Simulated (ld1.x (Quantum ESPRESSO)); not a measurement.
**A TM potential for europium, from input to tests**

Do these settings give a usable potential? It is generated, then checked for transferability, scattering, ghosts and hardness.

The numbers are computed with ld1.x (Quantum ESPRESSO) 7.5 (PBE, scalar-relativistic, spin-unpolarised reference atom).

## (1) Settings

The settings as typed:

- element: europium (Eu, Z = 63)
- type: norm-conserving Troullier–Martins (Kleinman–Bylander form)
- frozen core: [Xe]
- valence charge: 9
- reference configuration: 4f7 5d0.5 6s1.5 6p0
- partial waves: 6s (bound): rc 4.00 bohr; 5d (bound): rc 3.95 bohr; 4f (bound): rc 1.50 bohr; 6p (bound, empty): rc 4.00 bohr
- local potential: the p channel
- core correction: a·sin(br)/r model core, default radius (core density twice the valence density)

The nodes and maxima of the atom's own shells, from an earlier all-electron run, set the scale for the radii.

All-electron outer shells of the reference configuration (PBE, scalar-relativistic, ld1.x):

| shell | level (eV) | outermost node (bohr) | outermost maximum (bohr) |
| --- | --- | --- | --- |
| 5s | -44.07 | 0.67 | 1.23 |
| 5p | -23.22 | 0.72 | 1.41 |
| 6s | -3.43 | 1.67 | 3.65 |
| 4f | -2.17 | – | 0.60 |
| 5d | -1.26 | 0.82 | 2.19 |
| 6p | -1.11 | 2.03 | 5.05 |

## (2) Generation

Eu.in

```
 &input
   title='Eu', zed=63., rel=1, dft='PBE', iswitch=3,
   config='[Xe] 4f7 5d0.5 6s1.5 6p0',
   nld=4, rlderiv=4.35, eminld=-2.0, emaxld=5.0, deld=0.02
 /
 &inputp
   pseudotype=2, tm=.true., lloc=1,
   nlcc=.true.,
   file_pseudopw='Eu.UPF', file_wfcaegen='ae.wfc', file_wfcncgen='nc.wfc', file_beta='beta', file_chi='chi'
 /
4
6S  1  0   1.50   0.00  4.00  4.00  0.0
5D  3  2   0.50   0.00  3.95  3.95  0.0
4F  4  3   7.00   0.00  1.50  1.50  0.0
6P  2  1   0.00   0.00  4.00  4.00  0.0
 &test
   configts(1)='4f7 5d0.5 6s1.5 6p0'
 /
```

Command:

```bash
$ ld1.x < Eu.in > Eu.out
```

Output in Eu.out (without the banner and most projector matrices):

```text
     Program LD1 v.7.5
     --------------------------- All-electron run ----------------------------

     Eu
     scalar relativistic calculation

     atomic number is 63.00
     dft =PBE   lsd =0 sic =0 latt =0  beta=0.20 tr2=1.0E-14
     Exchange-correlation= PBE
                           (   1   4   3   4   0   0   0)
     mesh =1261 r(mesh) = 100.16965 a.u. xmin = -7.00 dx = 0.01250
     1 Ry =  13.60569312 eV, c = 137.03599908

     n l     nl                  e(Ry)          e(Ha)          e(eV)
     1 0     1S 1( 2.00)     -3555.1995     -1777.5998    -48370.9538
     2 0     2S 1( 2.00)      -583.7726      -291.8863     -7942.6307
     2 1     2P 1( 6.00)      -520.0803      -260.0401     -7076.0526
     3 0     3S 1( 2.00)      -128.4328       -64.2164     -1747.4173
     3 1     3P 1( 6.00)      -108.6147       -54.3073     -1477.7777
     4 0     4S 1( 2.00)       -25.4658       -12.7329      -346.4796
     4 1     4P 1( 6.00)       -18.9477        -9.4738      -257.7964
     3 2     3D 1(10.00)       -82.1344       -41.0672     -1117.4960
     5 0     5S 1( 2.00)        -3.2392        -1.6196       -44.0715
     5 1     5P 1( 6.00)        -1.7067        -0.8534       -23.2212
     4 2     4D 1(10.00)        -9.8703        -4.9352      -134.2924
     4 3     4F 1( 7.00)        -0.1596        -0.0798        -2.1717
     5 2     5D 1( 0.50)        -0.0928        -0.0464        -1.2623
     6 0     6S 1( 1.50)        -0.2522        -0.1261        -3.4311
     6 1     6P 1( 0.00)        -0.0819        -0.0410        -1.1149

     final scf error:  2.2E-15 reached in  33 iterations

     Etot =  -21688.056553 Ry,  -10844.028277 Ha, -295081.041895 eV

     Ekin =   23237.036118 Ry,   11618.518059 Ha,  316155.982509 eV
     Encl =  -52867.762644 Ry,  -26433.881322 Ha, -719302.554638 eV
     Eh   =    8426.713213 Ry,    4213.356607 Ha,  114651.274018 eV
     Exc  =    -484.043240 Ry,    -242.021620 Ha,   -6585.743784 eV

     normalization and overlap integrals

     s(1S/1S) =  1.000000  <r> =   0.0223  <r2> =    0.0007  r(max) =   0.0142
     s(2S/2S) =  1.000000  <r> =   0.0951  <r2> =    0.0107  r(max) =   0.0806
     s(2P/2P) =  1.000000  <r> =   0.0839  <r2> =    0.0086  r(max) =   0.0652
     s(3S/3S) =  1.000000  <r> =   0.2495  <r2> =    0.0711  r(max) =   0.2275
     s(3P/3P) =  1.000000  <r> =   0.2480  <r2> =    0.0713  r(max) =   0.2247
     s(4S/4S) =  1.000000  <r> =   0.5660  <r2> =    0.3615  r(max) =   0.5256
     s(4P/4P) =  1.000000  <r> =   0.5993  <r2> =    0.4085  r(max) =   0.5526
     s(3D/3D) =  1.000000  <r> =   0.2259  <r2> =    0.0600  r(max) =   0.1839
     s(5S/5S) =  1.000000  <r> =   1.3820  <r2> =    2.1512  r(max) =   1.2298
     s(5P/5P) =  1.000000  <r> =   1.6342  <r2> =    3.0444  r(max) =   1.4111
     s(4D/4D) =  1.000000  <r> =   0.6540  <r2> =    0.4965  r(max) =   0.5737
     s(4F/4F) =  1.000001  <r> =   0.9832  <r2> =    1.3773  r(max) =   0.5956
     s(5D/5D) =  1.000000  <r> =   3.5716  <r2> =   16.4798  r(max) =   2.1855
     s(6S/6S) =  1.000000  <r> =   4.3428  <r2> =   21.5159  r(max) =   3.6487
     s(6P/6P) =  1.000000  <r> =   6.2549  <r2> =   45.2633  r(max) =   5.0499

     ------------------------ End of All-electron run ------------------------

     --------------------- Generating NC pseudopotential ---------------------

      Generating local pot.: lloc=1, matching radius rcloc =   4.0000

      Computing core charge for nlcc:

       r > 2.48 : true rho core
       r < 2.48 : rho core = a sin(br)/r    a=   1.25  b=   1.10

      Integrated core pseudo-charge :   3.57

      Wfc   6S  rcut= 3.982  Using Troullier-Martins method

      Wfc   5D  rcut= 3.982  Using Troullier-Martins method

      Wfc   4F  rcut= 1.502  Using Troullier-Martins method

     ------------------- End of pseudopotential generation -------------------

     [... the all-electron block is printed once more ...]


     Computing logarithmic derivative in   4.37381
     Computing logarithmic derivative in   4.37381
     Computing the partial wave expansion
     R is outside the sphere for l=    0 j= 0.00
       no projector for channel:   1
     R is outside the sphere for l=    2 j= 0.00
     R is outside the sphere for l=    3 j= 0.00

     ---------------------- Testing the pseudopotential ----------------------

     Eu
     scalar relativistic calculation

     atomic number is 63.00   valence charge is  9.00
     dft =PBE   lsd =0 sic =0 latt =0  beta=0.20 tr2=1.0E-14
     mesh =1261 r(mesh) = 100.16965 xmin = -7.00 dx = 0.01250

     n l     nl             e AE (Ry)        e PS (Ry)    De AE-PS (Ry)
     4 3     4F   1( 7.00)       -0.15962       -0.15962       -0.00000
     3 2     5D   1( 0.50)       -0.09278       -0.09278       -0.00000
     1 0     6S   1( 1.50)       -0.25218       -0.25218        0.00000
     2 1     6P   1( 0.00)       -0.08195       -0.08195        0.00001

     eps = 9.0E-15  iter =  8

     Etot =  -21688.056553 Ry,  -10844.028277 Ha, -295081.041895 eV
     Etotps =   -54.581515 Ry,     -27.290758 Ha,    -742.619348 eV

     Ekin =     165.147786 Ry,      82.573893 Ha,    2246.950090 eV
     Encl =     -94.337628 Ry,     -47.168814 Ha,   -1283.528813 eV
     Ehrt =      53.339936 Ry,      26.669968 Ha,     725.726796 eV
     Ecxc =     -14.084171 Ry,      -7.042085 Ha,    -191.624907 eV
     (Ecc =      -2.232862 Ry,      -1.116431 Ha,     -30.379639 eV)
     Epseu=    -164.647438 Ry,     -82.323719 Ha,   -2240.142513 eV

     ---------------------- End of pseudopotential test ----------------------
```

It took 1.8 s on 1 thread of Neoverse-V2, shared host. (Generation and the later configuration tests together.)

Partial waves on a coarse radial grid (AE all-electron, PS pseudo):

```csv
r (bohr),4f AE,4f PS
0.200,0.3441,0.0503
0.400,0.8836,0.4892
0.600,1.0251,1.0691
0.800,0.9446,1.1384
1.000,0.8068,0.8937
1.200,0.6726,0.6849
1.400,0.5570,0.5571
1.600,0.4612,0.4612
1.800,0.3831,0.3831
2.000,0.3198,0.3198
2.200,0.2686,0.2686
2.400,0.2270,0.2270
2.600,0.1932,0.1932
2.800,0.1655,0.1655
3.000,0.1428,0.1428
3.200,0.1239,0.1239
3.400,0.1082,0.1082
3.600,0.0949,0.0949
3.800,0.0837,0.0837
4.000,0.0741,0.0741
4.200,0.0658,0.0658
4.400,0.0586,0.0586
4.600,0.0524,0.0524
4.800,0.0468,0.0468
5.000,0.0420,0.0420
5.200,0.0376,0.0376
```

## (3) Transferability test

Eu.test.in

```
 &input
   title='Eu', zed=63., rel=1, dft='PBE', iswitch=2,
   config='[Xe] 4f7 5d0.5 6s1.5 6p0'
 /
 &test
   file_pseudo='Eu.UPF', nconf=8,
   configts(1)='4f7 5d0.5 6s1.5 6p0',
   configts(2)='4f7 5d0 6s2 6p0',
   configts(3)='4f7 5d0 6s1 6p0',
   configts(4)='4f7 5d0 6s0 6p0',
   configts(5)='4f6 5d0 6s0 6p0',
   configts(6)='4f7 5d0 6s0 6p1',
   configts(7)='4f6 5d1 6s2 6p0',
   configts(8)='4f5 5d0 6s0 6p0'
 /
```

Command:

```bash
$ ld1.x < Eu.test.in > Eu.test.out
```

Eu.test.out, the pseudopotential blocks, each with the warnings that came before it:

```text
     ---------------------- Testing the pseudopotential ----------------------

     Eu
     scalar relativistic calculation

     atomic number is 63.00   valence charge is  9.00
     dft =PBE   lsd =0 sic =0 latt =0  beta=0.20 tr2=1.0E-14
     mesh =1261 r(mesh) = 100.16965 xmin = -7.00 dx = 0.01250

     n l     nl             e AE (Ry)        e PS (Ry)    De AE-PS (Ry)
     4 3     4F   1( 7.00)       -0.15962       -0.15962       -0.00000
     3 2     5D   1( 0.50)       -0.09278       -0.09278       -0.00000
     1 0     6S   1( 1.50)       -0.25218       -0.25218        0.00000
     2 1     6P   1( 0.00)       -0.08195       -0.08195        0.00001

     eps = 5.1E-15  iter =  9

     Etot =  -21688.056553 Ry,  -10844.028277 Ha, -295081.041895 eV
     Etotps =   -54.581515 Ry,     -27.290758 Ha,    -742.619349 eV

     Ekin =     165.147786 Ry,      82.573893 Ha,    2246.950097 eV
     Encl =     -94.337628 Ry,     -47.168814 Ha,   -1283.528815 eV
     Ehrt =      53.339936 Ry,      26.669968 Ha,     725.726798 eV
     Ecxc =     -14.084171 Ry,      -7.042085 Ha,    -191.624907 eV
     (Ecc =      -2.232862 Ry,      -1.116431 Ha,     -30.379639 eV)
     Epseu=    -164.647439 Ry,     -82.323719 Ha,   -2240.142522 eV

     ---------------------- End of pseudopotential test ----------------------

     Warning: n=4, l=3 expected 0 nodes, found 1
     ---------------------- Testing the pseudopotential ----------------------

     Eu
     [...]
     n l     nl             e AE (Ry)        e PS (Ry)    De AE-PS (Ry)
     4 3     4F   1( 7.00)       -0.19965       -0.20668        0.00702  !
     3 2     5D   1( 0.00)       -0.11443       -0.11400       -0.00042
     1 0     6S   1( 2.00)       -0.26626       -0.26594       -0.00032
     2 1     6P   1( 0.00)       -0.08792       -0.08731       -0.00060

     eps = 2.1E-15  iter = 15

     Etot =  -21688.134426 Ry,  -10844.067213 Ha, -295082.101416 eV
     Etotps =   -54.659447 Ry,     -27.329724 Ha,    -743.679667 eV
     dEtot_ae =      -0.077873 Ry
     dEtot_ps =      -0.077932 Ry,   Delta E=       0.000059 Ry

     [...]
     ---------------------- End of pseudopotential test ----------------------

     ---------------------- Testing the pseudopotential ----------------------

     Eu
     [...]
     n l     nl             e AE (Ry)        e PS (Ry)    De AE-PS (Ry)
     4 3     4F   1( 7.00)       -0.65419       -0.65845        0.00426
     3 2     5D   1( 0.00)       -0.52385       -0.52215       -0.00169
     1 0     6S   1( 1.00)       -0.62670       -0.62735        0.00066
     2 1     6P   1( 0.00)       -0.39243       -0.39166       -0.00078

     eps = 4.6E-16  iter = 13

     Etot =  -21687.692061 Ry,  -10843.846031 Ha, -295076.082731 eV
     Etotps =   -54.217093 Ry,     -27.108546 Ha,    -737.661126 eV
     dEtot_ae =       0.364492 Ry
     dEtot_ps =       0.364423 Ry,   Delta E=       0.000069 Ry

     [...]
     ---------------------- End of pseudopotential test ----------------------

     ---------------------- Testing the pseudopotential ----------------------

     Eu
     [...]
     n l     nl             e AE (Ry)        e PS (Ry)    De AE-PS (Ry)
     4 3     4F   1( 7.00)       -1.18690       -1.20987        0.02296  !
     3 2     5D   1( 0.00)       -1.00115       -1.00642        0.00527  !
     1 0     6S   1( 0.00)       -1.02646       -1.04140        0.01494  !
     2 1     6P   1( 0.00)       -0.72712       -0.73724        0.01012  !

     eps = 5.7E-15  iter =  8

     Etot =  -21686.866256 Ry,  -10843.433128 Ha, -295064.847080 eV
     Etotps =   -53.385790 Ry,     -26.692895 Ha,    -726.350683 eV
     dEtot_ae =       1.190297 Ry
     dEtot_ps =       1.195725 Ry,   Delta E=      -0.005428 Ry

     [...]
     ---------------------- End of pseudopotential test ----------------------

     Warning: n=1, l=0 expected 0 nodes, found 1
     Warning: n=3, l=2 expected 0 nodes, found 1
     ---------------------- Testing the pseudopotential ----------------------

     Eu
     [...]
     n l     nl             e AE (Ry)        e PS (Ry)    De AE-PS (Ry)
     4 3     4F   1( 6.00)       -2.43265       -2.75436        0.32171  !
     3 2     5D   1( 0.00)       -1.80639       -1.85001        0.04362  !
     1 0     6S   1( 0.00)       -1.63452       -1.79236        0.15784  !
     2 1     6P   1( 0.00)       -1.24859       -1.30264        0.05405  !

     eps = 2.4E-16  iter =  9

     Etot =  -21685.072764 Ry,  -10842.536382 Ha, -295040.445375 eV
     Etotps =   -51.423595 Ry,     -25.711797 Ha,    -699.653649 eV
     dEtot_ae =       2.983789 Ry
     dEtot_ps =       3.157921 Ry,   Delta E=      -0.174132 Ry

     [...]
     ---------------------- End of pseudopotential test ----------------------

     ---------------------- Testing the pseudopotential ----------------------

     Eu
     [...]
     n l     nl             e AE (Ry)        e PS (Ry)    De AE-PS (Ry)
     4 3     4F   1( 7.00)       -0.74544       -0.76572        0.02028  !
     3 2     5D   1( 0.00)       -0.59438       -0.59732        0.00294
     1 0     6S   1( 0.00)       -0.67915       -0.68339        0.00425
     2 1     6P   1( 1.00)       -0.44195       -0.44157       -0.00039

     eps = 1.2E-15  iter = 22

     Etot =  -21687.456187 Ry,  -10843.728094 Ha, -295072.873505 eV
     Etotps =   -53.978212 Ry,     -26.989106 Ha,    -734.410989 eV
     dEtot_ae =       0.600366 Ry
     dEtot_ps =       0.603303 Ry,   Delta E=      -0.002938 Ry

     [...]
     ---------------------- End of pseudopotential test ----------------------

     ---------------------- Testing the pseudopotential ----------------------

     Eu
     [...]
     n l     nl             e AE (Ry)        e PS (Ry)    De AE-PS (Ry)
     4 3     4F   1( 6.00)       -0.61469       -0.81524        0.20055  !
     3 2     5D   1( 1.00)       -0.19396       -0.20208        0.00812  !
     1 0     6S   1( 2.00)       -0.29836       -0.29426       -0.00410
     2 1     6P   1( 0.00)       -0.09807       -0.08800       -0.01007  !

     eps = 8.6E-15  iter = 17

     Etot =  -21687.884905 Ry,  -10843.942453 Ha, -295078.706505 eV
     Etotps =   -54.311301 Ry,     -27.155650 Ha,    -738.942894 eV
     dEtot_ae =       0.171648 Ry
     dEtot_ps =       0.270214 Ry,   Delta E=      -0.098566 Ry

     [...]
     ---------------------- End of pseudopotential test ----------------------

     ---------------------- Testing the pseudopotential ----------------------

     Eu
     [...]
     n l     nl             e AE (Ry)        e PS (Ry)    De AE-PS (Ry)
     4 3     4F   1( 5.00)       -3.87829       -4.46965        0.59136  !
     3 2     5D   1( 0.00)       -2.72661       -2.78923        0.06262  !
     1 0     6S   1( 0.00)       -2.32077       -2.98551        0.66474  !
     2 1     6P   1( 0.00)       -1.85523       -2.02559        0.17036  !

     eps = 5.2E-15  iter =  7

     Etot =  -21681.928887 Ry,  -10840.964443 Ha, -294997.670747 eV
     Etotps =   -47.821713 Ry,     -23.910856 Ha,    -650.647547 eV
     dEtot_ae =       6.127666 Ry
     dEtot_ps =       6.759803 Ry,   Delta E=      -0.632136 Ry

     [...]
     ---------------------- End of pseudopotential test ----------------------
```

Energies count from the reference configuration 4f7 5d0.5 6s1.5 6p0; the error is all-electron less pseudo. A star marks tests that logged a warning.

```tsv
valence configuration	charge	ΔE all-electron (eV)	error AE − PS (meV)
4f7 5d0 6s2 6p0 *	0	-1.060	+0.8
4f7 5d0 6s1 6p0	+1	4.959	+0.9
4f7 5d0 6s0 6p0	+2	16.195	-74
4f6 5d0 6s0 6p0 *	+3	40.597	-2369
4f7 5d0 6s0 6p1	+1	8.168	-40
4f6 5d1 6s2 6p0	0	2.335	-1341
4f5 5d0 6s0 6p0	+4	83.371	-8601
```

## (4) Logarithmic derivatives

Taken from the files of the generation run. The phase is arctan(r·u′/u) with u = r·R, unwrapped, with energies in Ry. A pole is an energy at which the radial function vanishes at the test radius. The pseudo phase is shifted by a multiple of π to meet the all-electron one at the reference energy. Levels narrower than the energy grid can be missing from the poles. The last column is the largest difference on the grid between −1 and +1 Ry.

```tsv
channel	radius (bohr)	reference (Ry)	poles AE	poles PS	window around the reference with phases within 0.05 rad (Ry)	largest difference near zero (rad)
s	4.37	-0.25	0.33, 3.39	0.27, 1.34, 4.42	below 0.4	2.205
p	4.37	-0.08	-1.71, 0.95, 4.22	0.82, 2.88	-1.7 to 1.0	0.040
d	4.37	-0.09	0.10, 2.17	0.12, 3.04	below 0.4	0.649
f	4.37	-0.16	-0.15, 1.61, 4.13	-0.15, 2.42	below 0.2	1.116
```

Phases (rad) along the scan:

```csv
E (Ry),s AE,s PS,d AE,d PS
-2.00,1.388,1.387,1.407,1.407
-1.52,1.350,1.348,1.381,1.383
-1.04,1.271,1.268,1.337,1.340
-0.56,0.955,0.949,1.228,1.235
-0.08,-1.234,-1.239,-0.904,-0.903
0.40,-1.595,-1.643,-1.819,-1.767
0.88,-1.742,-3.947,-2.773,-2.124
1.36,-2.051,-4.720,-4.436,-3.849
1.84,-4.013,-4.845,-4.646,-4.480
2.32,-4.529,-5.069,-4.736,-4.621
2.80,-4.644,-6.898,-4.816,-4.688
3.28,-4.702,-7.649,-4.968,-4.735
3.76,-4.747,-7.774,-6.239,-4.780
4.24,-4.796,-7.835,-7.608,-4.842
4.72,-4.876,-7.883,-7.755,-4.980
```

## (5) Plane-wave convergence, by spherical Bessel functions

A separate test, outside the generator: the pseudo-atom's Hamiltonian at the reference potential is diagonalised in spherical Bessel functions j_l(qr) that vanish at 20 bohr, with q² up to the cutoff.

All-electron valence levels (Ry): 6s -0.2522, 5d -0.0928, 4f -0.1596, 6p -0.0819. The lowest levels of each channel (Ry) by cutoff; the last column sums, over occupied levels, occupation times the distance from the level at 400 Ry. A positive value at high cutoff is not a bound level.

```csv
cutoff (Ry),s #1,d #1,f #1,p #1,Σ f·Δε (mRy)
8,-0.2521,-0.0818,0.0879,-0.0818,1738.2
15,-0.2522,-0.0927,0.0879,-0.0819,1732.6
25,-0.2522,-0.0928,0.0879,-0.0819,1732.6
40,-0.2522,-0.0928,0.0879,-0.0819,1732.6
55,-0.2522,-0.0928,0.0879,-0.0819,1732.6
80,-0.2522,-0.0928,0.0878,-0.0819,1732.4
110,-0.2522,-0.0928,0.0329,-0.0819,1347.8
160,-0.2522,-0.0928,-0.1566,-0.0819,21.4
180,-0.2522,-0.0928,-0.1589,-0.0819,5.1
230,-0.2522,-0.0928,-0.1593,-0.0819,2.2
260,-0.2522,-0.0928,-0.1595,-0.0819,1.0
350,-0.2522,-0.0928,-0.1596,-0.0819,0.0
400,-0.2522,-0.0928,-0.1596,-0.0819,0.0
```

The sum stays within 10 mRy from 180 Ry and within 1 mRy from 260 Ry. The sum leaves out empty levels, which can need more. Ghost test: no level below the all-electron spectrum of its channel (s, d, f, p tested).

## (6) What came out

| quantity | value |
| --- | --- |
| cutoffs for 10 and 1 mRy, occupied levels | 180 Ry and 260 Ry |
| bound ghosts | none found |
| largest test error (AE − PS) | -8601 meV, for 4f5 5d0 6s0 6p0 |
| largest phase difference near zero energy, channels read | 2.205 rad |

In words: By total energies transferability is poor: the largest error is 8601 meV on 83.4 eV, for 4f5 5d0 6s0 6p0. That test lies far up in energy; among those under 40 eV, nearer to bonding, the largest error is 1341 meV. By its cutoff, 180 Ry for the looser tolerance, it is very hard. The slowest occupied level is 4f: taken alone it needs 180 Ry to come within 1 mRy, against 12 Ry for 5d. The Bessel-basis test finds no level below the valence levels. Near zero energy the largest phase difference among the channels read is 2.21 rad, in the s channel. The pseudo curves have a pole with no partner nearby in the atom's: s at 1.34 Ry. At positive energy that is a spurious or a displaced resonance. All of this concerns the isolated atom, not yet a solid.
